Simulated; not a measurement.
# C13O slab: levels of theory, part 2 of 3

Aim: for C13O slab, compare levels of theory.

DFT r2SCAN+rVV10, scalar-relativistic, plane waves, PAW, and further levels as typed in the inputs.

### Step 3. Relaxing the atoms: r2SCAN

Against the reference cell of the series, 1 atom is moved.

File input.yaml:

```yaml
crystal:
  lattice:
    - [3.69, 2.1304224933, 0.0]
    - [-3.69, 2.1304224933, 0.0]
    - [0.0, 0.0, 21.35]
  atoms:
    - { symbol: C, position: [0.0, 0.0, 0.5784543326] }
    - { symbol: C, position: [0.3333333333, 0.3333333333, 0.5784543326] }
    - { symbol: C, position: [0.0, 0.0, 0.4215456674] }
    - { symbol: C, position: [0.3333333333, 0.0, 0.4215456674] }
    - { symbol: C, position: [0.3333333333, 0.6666666667, 0.5784543326] }
    - { symbol: C, position: [0.6666666667, 1.0, 0.5784543326] }
    - { symbol: C, position: [0.3333333333, 0.6666666667, 0.4215456674] }
    - { symbol: C, position: [0.6666666667, 0.6666666667, 0.4215456674] }
    - { symbol: C, position: [0.6666666667, 0.3333333333, 0.5784543326] }
    - { symbol: C, position: [1.0, 0.6666666667, 0.5784543326] }
    - { symbol: C, position: [0.6666666667, 0.3333333333, 0.4215456674] }
    - { symbol: C, position: [1.0, 0.3333333333, 0.4215456674] }
    - { symbol: C, position: [0.2816482473, 0.0892363232, 0.7274004684] }
    - { symbol: O, position: [0.4105691057, -0.0772357724, 0.7259953162] }
scf:
  occupations: { method: gaussian, width: 0.05 }
output:
  forces: true
hamiltonian:
  xc: r2scan
kpoints:
  mp_grid: { grid: [6, 6, 1] }
efield:
  axis: 3
  dipole_correction: true
relax:
  f_tol: 0.004
  max_steps: 50
  constraints: [{ sites: [0, 1, 2, 3, 4, 5, 6, 7, 8, 9, 10, 11] }]
```

Started as:

```sh
$ dft run input.yaml --threads 8 --pin off --max-ram 12288MiB --backend cpu --events-out ev --progress --plain --runs-dir out
```

The program printed:

```text
Warning: RAYON_NUM_THREADS=8 ignored (pool sized by the plan → 8); use --threads N
Engine: dft, aarch64-unknown-linux-gnu
Pseudopotentials: kind: paw
Pseudopotential: C, paw, valence charge 4, recommended cutoff 500 eV (meta_gga), C.paw
Pseudopotential: O, paw, valence charge 6, recommended cutoff 500 eV (meta_gga), O.paw
Functional definition: r2SCAN
  parameter k0 = 0.174
  parameter k1 = 0.065
  parameter a1 = 4.9479
  exchange = r2scan_x(k0 = k0, k1 = k1, a1 = a1)
  correlation = r2scan_c
Crystal: 14 atoms, lattice volume = 335.676 Å³
Basis set: ecut = 500 eV, 8531 PW (Γ), exchange–correlation on 128×128×640 points (64 copies of the dense FFT grid, shifted against one another)
Bands: 43, of which v1, the nominal top of the filled ones, is band 29 counted from 1 (28 counted from 0)
Symmetry: 1 space group operations
Space group: P1 (ITA 1), of the structure as read, at distance tolerance 6.9e-5 Å
k-points: 20 of 36 (time reversal used)
Non-local potential: C, projectors of the file, l = 0: 2, l = 1: 2, l = 2: 1
Non-local potential: O, projectors of the file, l = 0: 2, l = 1: 2, l = 2: 1
PAW form: soft (Blöchl's): semilocal exchange-correlation on the pseudo side does not see the compensation charge
PAW frozen core: C, regenerated for the run's functional (the file was generated under x = pbe(κ = 0.804, μ = 0.2195149727645171), c = pbe(β = 0.06672455060314922))
PAW frozen core: O, regenerated for the run's functional (the file was generated under x = pbe(κ = 0.804, μ = 0.2195149727645171), c = pbe(β = 0.06672455060314922))
PAW one-centre angular grid: C, 302 points (default); XC on 239 of its mesh's 2573 points in the sphere
PAW one-centre angular grid: O, 302 points (default); XC on 160 Gauss nodes
Initial density: superposition of atomic densities (neutral atoms: chi_scale 0, normalization atom), corrected by the library's trained network
Initial wavefunctions: pseudopotential atomic-orbital guess
Functional: x = r2scan, c = r2scan; τ floored in thin density (d = 2e-4 eV/Å³)
SCF iter   1: F=—  HF=-3837.908514 eV  |F-HF|=—  |Δ(HF+E_count)|=         —  Δρ=5.07e-3  dr2=9.22e-2  dr2_τ=2.86e0  ethr=1.77e-3  p=-0.072 e·Å  D=-3.87e-2 V/Å  ΔV_dip=0.83 eV  dr2_dipole=2.41e-2  V_vac-E_F(+/−)=5.23/4.40 eV  ⟨swp⟩=14.5  Hψ=5947  notcnv=0  defer=56
efield: sawtooth ramp at fractional position 0.0245 (placed from the atoms, in the widest stretch of the axis that holds none; the zero of the levels goes with the place), width 0.1000; the density the first Hamiltonian is built on has a dipole p = -0.072 e·Å; the dipole correction subtracts the counter field D = -3.87e-2 V/Å, which shifts the + side's vacuum level by +0.83 eV against the − side's; the planar-averaged density in the ramp window peaks in size at 1.1e-4 e/Å³
preconditioner: auto → LDOS  [insulator: Δε(μ)=0.096 eV  Ē_g=14.926 eV  σ=0.050 eV  W_gap=0.83  n_scr=54 (ndim 8)  ℏωp=15.2 eV  f_vac=0.569  D(μ)=0.90/eV (n_scr^D=4)  ε∞_Penn≈2.0  β→1.0]
SCF iter   2: F=—  HF=-3838.159558 eV  |F-HF|=—  |Δ(HF+E_count)|=   2.51e-1  Δρ=2.31e-3  dr2=1.14e-1  dr2_τ=2.44e-3  ethr=1.59e-4  p=0.028 e·Å  D=1.49e-2 V/Å  ΔV_dip=-0.32 eV  dr2_dipole=3.14e-2  V_vac-E_F(+/−)=4.00/4.32 eV  ⟨swp⟩=3.1  Hψ=1785  notcnv=0  defer=172
preconditioner: auto → Resta (q_TF=auto, 2.036 Å⁻¹)  ε∞=2.0  [insulator: Δε(μ)=0.172 eV  Ē_g=14.814 eV  σ=0.050 eV  W_gap=0.99  n_scr=54 (ndim 8)  ℏωp=15.2 eV  f_vac=0.569  D(μ)=0.10/eV (n_scr^D=0)  ε∞_Penn≈2.0  vacuum switching on, ρ_ref=1.6e-2 e/Å³  β→0.5]
SCF iter   3: F=—  HF=-3838.143947 eV  |F-HF|=—  |Δ(HF+E_count)|=   1.56e-2  Δρ=2.00e-3  dr2=5.02e-2  dr2_τ=7.45e-4  ethr=1.59e-4  p=-0.030 e·Å  D=-1.62e-2 V/Å  ΔV_dip=0.35 eV  dr2_dipole=1.42e-2  V_vac-E_F(+/−)=4.60/4.26 eV  ⟨swp⟩=2.3  Hψ=1281  notcnv=0  defer=173
SCF iter   4: F=—  HF=-3838.140915 eV  |F-HF|=—  |Δ(HF+E_count)|=   3.03e-3  Δρ=1.00e-3  dr2=2.78e-3  dr2_τ=3.29e-4  ethr=8.66e-5  p=-0.013 e·Å  D=-7.20e-3 V/Å  ΔV_dip=0.15 eV  dr2_dipole=2.83e-4  V_vac-E_F(+/−)=4.48/4.33 eV  ⟨swp⟩=1.9  Hψ=806  notcnv=0  defer=168
SCF iter   5: F=—  HF=-3838.141211 eV  |F-HF|=—  |Δ(HF+E_count)|=   2.95e-4  Δρ=4.06e-4  dr2=2.18e-4  dr2_τ=5.02e-5  ethr=4.79e-6  p=-0.012 e·Å  D=-6.42e-3 V/Å  ΔV_dip=0.14 eV  dr2_dipole=2.40e-6  V_vac-E_F(+/−)=4.45/4.32 eV  ⟨swp⟩=2.6  Hψ=1072  notcnv=0  defer=168
SCF iter   6: F=—  HF=-3838.141482 eV  |F-HF|=—  |Δ(HF+E_count)|=   2.72e-4  Δρ=1.67e-4  dr2=5.20e-5  dr2_τ=4.38e-6  ethr=3.76e-7  p=-0.011 e·Å  D=-6.08e-3 V/Å  ΔV_dip=0.13 eV  dr2_dipole=3.39e-6  V_vac-E_F(+/−)=4.44/4.31 eV  ⟨swp⟩=2.8  Hψ=1396  notcnv=0  defer=168
SCF iter   7: F=—  HF=-3838.141534 eV  |F-HF|=—  |Δ(HF+E_count)|=   5.15e-5  Δρ=5.87e-5  dr2=1.14e-5  dr2_τ=6.02e-7  ethr=8.97e-8  p=-0.011 e·Å  D=-5.97e-3 V/Å  ΔV_dip=0.13 eV  dr2_dipole=1.91e-6  V_vac-E_F(+/−)=4.44/4.31 eV  ⟨swp⟩=2.0  Hψ=1037  notcnv=0  defer=168
SCF iter   8: F=—  HF=-3838.141544 eV  |F-HF|=—  |Δ(HF+E_count)|=   1.04e-5  Δρ=1.71e-5  dr2=7.89e-7  dr2_τ=1.06e-7  ethr=1.97e-8  p=-0.011 e·Å  D=-6.02e-3 V/Å  ΔV_dip=0.13 eV  dr2_dipole=2.06e-8  V_vac-E_F(+/−)=4.44/4.31 eV  ⟨swp⟩=2.1  Hψ=1062  notcnv=0  defer=168
SCF iter   9: F=-3838.141545 eV  HF=-3838.141545 eV  |F-HF|=1.04e-7  |Δ(HF+E_count)|=   1.10e-6  Δρ=5.23e-6  dr2=2.37e-7  dr2_τ=9.11e-9  ethr=6.90e-10  p=-0.011 e·Å  D=-6.04e-3 V/Å  ΔV_dip=0.13 eV  dr2_dipole=3.73e-8  V_vac-E_F(+/−)=4.44/4.31 eV  ⟨swp⟩=4.7  Hψ=2839  notcnv=0
SCF 1 converged in 9 iterations: F = -3838.141545 eV  dr2 = 2.37e-7
relax step   1: F+E_penalty+E_count = -3838.14154499 eV  Δ(F+E_penalty+E_count) = +0.000e0 eV  max|allowed force component| = 4.510e0 eV/Å  Δτ_max = 0.0000 Å  (9 SCF iters, dr2 threshold 4.00e-7 eV, accepted)
[... from here on, the SCF cycles and remarks between the steps are left out ...]
relax step   2: F+E_penalty+E_count = -3838.21368124 eV  Δ(F+E_penalty+E_count) = -7.214e-2 eV  max|allowed force component| = 1.236e0 eV/Å  Δτ_max = 0.1921 Å  (6 SCF iters, dr2 threshold 1.00e-4 eV, accepted)
relax step   3: F+E_penalty+E_count = -3838.11266910 eV  Δ(F+E_penalty+E_count) = +1.010e-1 eV  max|allowed force component| = 4.329e0 eV/Å  Δτ_max = 0.1950 Å  (7 SCF iters, dr2 threshold 9.55e-5 eV, rejected (line search))
relax step   4: F+E_penalty+E_count = -3838.22104253 eV  Δ(F+E_penalty+E_count) = -7.361e-3 eV  max|allowed force component| = 1.919e-2 eV/Å  Δτ_max = 0.0412 Å  (8 SCF iters, dr2 threshold 1.00e-7 eV, accepted)
relax step   5: F+E_penalty+E_count = -3838.22140981 eV  Δ(F+E_penalty+E_count) = -3.673e-4 eV  max|allowed force component| = 1.277e-2 eV/Å  Δτ_max = 0.0334 Å  (7 SCF iters, accepted)
relax step   6: F+E_penalty+E_count = -3838.21162235 eV  Δ(F+E_penalty+E_count) = +9.787e-3 eV  max|allowed force component| = 1.619e0 eV/Å  Δτ_max = 0.1465 Å  (8 SCF iters, rejected (line search))
relax step   7: F+E_penalty+E_count = -3838.22278196 eV  Δ(F+E_penalty+E_count) = -1.372e-3 eV  max|allowed force component| = 1.234e-1 eV/Å  Δτ_max = 0.0732 Å  (8 SCF iters, accepted)
relax step   8: F+E_penalty+E_count = -3838.22075742 eV  Δ(F+E_penalty+E_count) = +2.025e-3 eV  max|allowed force component| = 9.238e-1 eV/Å  Δτ_max = 0.0734 Å  (6 SCF iters, dr2 threshold 6.74e-6 eV, rejected (line search))
relax step   9: F+E_penalty+E_count = -3838.22377766 eV  Δ(F+E_penalty+E_count) = -9.957e-4 eV  max|allowed force component| = 7.679e-2 eV/Å  Δτ_max = 0.0367 Å  (7 SCF iters, dr2 threshold 1.00e-7 eV, accepted)
relax step  10: F+E_penalty+E_count = -3838.22453487 eV  Δ(F+E_penalty+E_count) = -7.572e-4 eV  max|allowed force component| = 2.658e-1 eV/Å  Δτ_max = 0.0368 Å  (6 SCF iters, dr2 threshold 2.28e-6 eV, accepted)
relax step  11: F+E_penalty+E_count = -3838.22594476 eV  Δ(F+E_penalty+E_count) = -1.410e-3 eV  max|allowed force component| = 8.108e-2 eV/Å  Δτ_max = 0.0563 Å  (5 SCF iters, dr2 threshold 2.74e-5 eV, accepted)
relax step  12: F+E_penalty+E_count = -3838.22726239 eV  Δ(F+E_penalty+E_count) = -1.318e-3 eV  max|allowed force component| = 3.341e-2 eV/Å  Δτ_max = 0.0844 Å  (7 SCF iters, dr2 threshold 6.11e-7 eV, accepted)
relax step  13: F+E_penalty+E_count = -3838.22756436 eV  Δ(F+E_penalty+E_count) = -3.020e-4 eV  max|allowed force component| = 4.033e-2 eV/Å  Δτ_max = 0.0252 Å  (6 SCF iters, dr2 threshold 1.04e-7 eV, accepted)
relax step  14: F+E_penalty+E_count = -3838.21000299 eV  Δ(F+E_penalty+E_count) = +1.756e-2 eV  max|allowed force component| = 1.575e0 eV/Å  Δτ_max = 0.1854 Å  (7 SCF iters, dr2 threshold 2.76e-7 eV, rejected (line search))
relax step  15: F+E_penalty+E_count = -3838.22822613 eV  Δ(F+E_penalty+E_count) = -6.618e-4 eV  max|allowed force component| = 6.409e-3 eV/Å  Δτ_max = 0.0656 Å  (8 SCF iters, dr2 threshold 1.00e-7 eV, accepted)
relax step  16: F+E_penalty+E_count = -3838.22681657 eV  Δ(F+E_penalty+E_count) = +1.410e-3 eV  max|allowed force component| = 5.111e-1 eV/Å  Δτ_max = 0.0927 Å  (8 SCF iters, rejected (line search))
relax step  17: F+E_penalty+E_count = -3838.22850327 eV  Δ(F+E_penalty+E_count) = -2.771e-4 eV  max|allowed force component| = 4.788e-3 eV/Å  Δτ_max = 0.0412 Å  (7 SCF iters, accepted)
relax step  18: F+E_penalty+E_count = -3838.22861369 eV  Δ(F+E_penalty+E_count) = -1.104e-4 eV  max|allowed force component| = 9.905e-2 eV/Å  Δτ_max = 0.0468 Å  (8 SCF iters, accepted)
relax step  19: F+E_penalty+E_count = -3838.22871064 eV  Δ(F+E_penalty+E_count) = -9.694e-5 eV  max|allowed force component| = 4.438e-2 eV/Å  Δτ_max = 0.0196 Å  (6 SCF iters, dr2 threshold 5.48e-6 eV, accepted)
relax step  20: F+E_penalty+E_count = -3838.22879287 eV  Δ(F+E_penalty+E_count) = -8.224e-5 eV  max|allowed force component| = 1.826e-2 eV/Å  Δτ_max = 0.0397 Å  (7 SCF iters, dr2 threshold 3.95e-7 eV, accepted)
relax step  21: F+E_penalty+E_count = -3838.22888189 eV  Δ(F+E_penalty+E_count) = -8.902e-5 eV  max|allowed force component| = 2.537e-2 eV/Å  Δτ_max = 0.0594 Å  (8 SCF iters, dr2 threshold 5.65e-8 eV, accepted)
relax step  22: F+E_penalty+E_count = -3838.22906666 eV  Δ(F+E_penalty+E_count) = -1.848e-4 eV  max|allowed force component| = 5.493e-2 eV/Å  Δτ_max = 0.1426 Å  (8 SCF iters, dr2 threshold 1.09e-7 eV, accepted)
relax step  23: F+E_penalty+E_count = -3838.22922703 eV  Δ(F+E_penalty+E_count) = -1.604e-4 eV  max|allowed force component| = 7.949e-2 eV/Å  Δτ_max = 0.1268 Å  (7 SCF iters, dr2 threshold 3.02e-6 eV, accepted)
relax step  24: F+E_penalty+E_count = -3838.22929337 eV  Δ(F+E_penalty+E_count) = -6.635e-5 eV  max|allowed force component| = 2.170e-2 eV/Å  Δτ_max = 0.0209 Å  (5 SCF iters, dr2 threshold 6.32e-6 eV, accepted)
relax step  25: F+E_penalty+E_count = -3838.22927455 eV  Δ(F+E_penalty+E_count) = +1.883e-5 eV  max|allowed force component| = 5.074e-2 eV/Å  Δτ_max = 0.0890 Å  (8 SCF iters, dr2 threshold 3.51e-8 eV, rejected (line search))
relax step  26: F+E_penalty+E_count = -3838.22929362 eV  Δ(F+E_penalty+E_count) = -2.508e-7 eV  max|allowed force component| = 2.125e-2 eV/Å  Δτ_max = 0.0000 Å  (8 SCF iters, accepted)
relax step  27: F+E_penalty+E_count = -3838.22929622 eV  Δ(F+E_penalty+E_count) = -2.594e-6 eV  max|allowed force component| = 3.078e-2 eV/Å  Δτ_max = 0.0566 Å  (8 SCF iters, dr2 threshold 3.36e-8 eV, accepted)
relax step  28: F+E_penalty+E_count = -3838.22930474 eV  Δ(F+E_penalty+E_count) = -8.524e-6 eV  max|allowed force component| = 3.076e-3 eV/Å  Δτ_max = 0.0247 Å  (6 SCF iters, dr2 threshold 9.09e-7 eV, accepted)
relax step  29: F+E_penalty+E_count = -3838.22930485 eV  Δ(F+E_penalty+E_count) = -1.091e-7 eV  max|allowed force component| = 3.216e-3 eV/Å  Δτ_max = 0.0000 Å  (4 SCF iters, accepted)
relax step  30: F+E_penalty+E_count = -3838.22930506 eV  Δ(F+E_penalty+E_count) = -2.115e-7 eV  max|allowed force component| = 1.452e-3 eV/Å  Δτ_max = 0.0081 Å  (6 SCF iters, accepted)
iter 1 solved again at ethr=2.59e-11 eV; its pass at ethr=3.10e-3 eV (dr2=1.50e-8 eV) is discarded
SCF iter   1: F=—  HF=-3838.229305 eV  |F-HF|=—  |Δ(HF+E_count)|=         —  Δρ=2.15e-6  dr2=1.50e-8  dr2_τ=3.00e-10  ethr=2.59e-11  p=-0.016 e·Å  D=-8.47e-3 V/Å  ΔV_dip=0.18 eV  dr2_dipole=5.97e-10  V_vac-E_F(+/−)=4.49/4.31 eV  ⟨swp⟩=1.0  Hψ=2650  notcnv=0  defer=150
efield: sawtooth ramp at fractional position 0.0245 (kept from the solve that this one continues, or follows in the run), width 0.1000; the density the first Hamiltonian is built on has a dipole p = -0.016 e·Å; the dipole correction subtracts the counter field D = -8.47e-3 V/Å, which shifts the + side's vacuum level by +0.18 eV against the − side's; the planar-averaged density in the ramp window peaks in size at 1.1e-6 e/Å³
preconditioner: auto → LDOS  [metal: Δε(μ)=0.002 eV  Ē_g=14.802 eV  σ=0.050 eV  W_gap=0.02  n_scr=54 (ndim 8)  ℏωp=15.2 eV  f_vac=0.565  D(μ)=2.51/eV (n_scr^D=6)  β→1.0]
SCF iter   2: F=-3838.229305 eV  HF=-3838.229305 eV  |F-HF|=1.15e-8  |Δ(HF+E_count)|=   2.74e-8  Δρ=1.75e-6  dr2=1.53e-8  dr2_τ=3.99e-10  ethr=2.58e-11  p=-0.016 e·Å  D=-8.44e-3 V/Å  ΔV_dip=0.18 eV  dr2_dipole=5.93e-10  V_vac-E_F(+/−)=4.49/4.31 eV  ⟨swp⟩=5.0  Hψ=2931  notcnv=0
SCF 31 converged in 2 iterations: F = -3838.229305 eV  dr2 = 1.53e-8
SCF converged after 2 iterations
Free energy (F): -3838.229305 eV
Harris-Foulkes:  -3838.229305 eV  (|F-HF|=1.15e-8)
Internal energy: -3838.226172 eV  (E = F + TS)
E sigma→0 (E₀):  -3838.227739 eV
Entropy (-TS):   -0.003133 eV (-0.224 meV/atom)
Fermi energy:    -0.204392 eV
Dipole field:    D = -0.008469 V/Å  (p = -0.015710 e·Å, saw-weighted, corrected)
Work function:   Φ+ = 4.4903 eV   Φ− = 4.3095 eV
Levels:          The Fermi level and band energies are counted from a zero that moves with the ramp; work functions are not
--- Per-component energies (eV) ---
  E_band       = -595.420654
  E_kinetic    = 1343.017538
  E_local      = -27533.859312  (includes V_loc(G=0)·N_el)
  E_nonlocal   = 400.022536
  E_hartree    = 13106.717677
  E_xc         = -681.647720
  E_vxc        = -949.682367  (∫ρ·V_xc dr)
  E_paw        = -1470.699031  (= ΣΔE_a)
  E_vpaw       = -123.753580  (= ΣTr[D̂ρ^β])
  E_aug_tail   = 0.001084  (compensation charges beyond the density's cutoff)
  E_vtau       = 55.732392  (kinetic-family band-sum trace: ∫τ·v_τ [+ j·A + Jᵃ·Aᵃ] dr)
  E_efield     = 0.000067  (sawtooth field / dipole correction)
  E_vefield    = -0.343159  (∫n·V_field dr)
  E_ewald      = 10998.574989
  E_core_change = -0.353999  (= ΣΔE_core)
  E_smearing   = -0.003133  (= −TS)
  E_closure    = -0.000000  (closes the sum)
  Σ components = -3838.229305   (vs F -3838.229305, Δ=0.00e0)
--- Forces (eV/Å), atoms counted from 1 ---
  atom   1  C     -0.00415889    -0.00303139     0.00033150
  atom   2  C     -0.00501688     0.00413798     0.02725558
  atom   3  C      0.00010407     0.00007525    -0.00414495
  atom   4  C      0.00008502    -0.00003470    -0.03064113
  atom   5  C      0.00276001    -0.00300034     0.00584226
  atom   6  C      0.00223967     0.00159646     0.03252430
  atom   7  C     -0.00009618     0.00008779    -0.00402387
  atom   8  C     -0.00005490    -0.00008961    -0.03017967
  atom   9  C      0.00135348     0.00271071     0.00583131
  atom  10  C      0.00283504    -0.00259613     0.03103186
  atom  11  C      0.00000389    -0.00008854    -0.00404705
  atom  12  C     -0.00004074     0.00005140    -0.03017356
  atom  13  C      0.00149816     0.00010240    -0.00118556
  atom  14  O     -0.00149413     0.00007486     0.00161004
  max |Σ_I F_I| component: 3.10e-5 eV/Å
--- Relaxed structure (30 steps of the walk, 24 accepted, 0 SCFs on fresh bases) ---
  F+E_penalty+E_count = -3838.22930506 eV   max|allowed force component| = 1.452e-3 eV/Å
  atoms:
    - { symbol: C, position: [0.0, 0.0, 0.5784543326] }
    - { symbol: C, position: [0.33333333330000003, 0.33333333330000003, 0.5784543326] }
    - { symbol: C, position: [0.0, 0.0, 0.4215456674] }
    - { symbol: C, position: [0.33333333330000003, 0.0, 0.4215456674] }
    - { symbol: C, position: [0.33333333330000003, 0.6666666667, 0.5784543326] }
    - { symbol: C, position: [0.6666666667, 1.0, 0.5784543326] }
    - { symbol: C, position: [0.33333333330000003, 0.6666666667, 0.4215456674] }
    - { symbol: C, position: [0.6666666667, 0.6666666667, 0.4215456674] }
    - { symbol: C, position: [0.6666666667, 0.33333333330000003, 0.5784543326] }
    - { symbol: C, position: [1.0, 0.6666666667, 0.5784543326] }
    - { symbol: C, position: [0.6666666667, 0.33333333330000003, 0.4215456674] }
    - { symbol: C, position: [1.0000000000000002, 0.3333333333, 0.4215456674] }
    - { symbol: C, position: [0.20369497215679908, 0.12184915151629241, 0.7616874021511237] }
    - { symbol: O, position: [0.3240934827555143, 0.0025357969215218656, 0.7290105873551938] }
```

Wall time 2.8 min (8 threads of Arm Neoverse V2, shared host); peak memory 1.6 GiB.

The steps of the relaxation:

```
step  E - E(step 1) (eV/cell)  largest force component (eV/Å)
   1                   0.0000                          4.5098
   2                  -0.0721                          1.2363
   3                   0.0289                          4.3289
   4                  -0.0795                          0.0192
   5                  -0.0799                          0.0128
   6                  -0.0701                          1.6185
   7                  -0.0812                          0.1234
   8                  -0.0792                          0.9238
   9                  -0.0822                          0.0768
  10                  -0.0830                          0.2658
  11                  -0.0844                          0.0811
  12                  -0.0857                          0.0334
  13                  -0.0860                          0.0403
  14                  -0.0685                          1.5752
  15                  -0.0867                          0.0064
  16                  -0.0853                          0.5111
  17                  -0.0870                          0.0048
  18                  -0.0871                          0.0991
  19                  -0.0872                          0.0444
  20                  -0.0872                          0.0183
  21                  -0.0873                          0.0254
  22                  -0.0875                          0.0549
  23                  -0.0877                          0.0795
  24                  -0.0877                          0.0217
  25                  -0.0877                          0.0507
  26                  -0.0877                          0.0213
  27                  -0.0878                          0.0308
  28                  -0.0878                          0.0031
  29                  -0.0878                          0.0032
  30                  -0.0878                          0.0015
```

Step 1 is the start. Steps 3, 6, 8, 14, 16, 25 were tried and not accepted.

(Continued in part 3 of 3.)
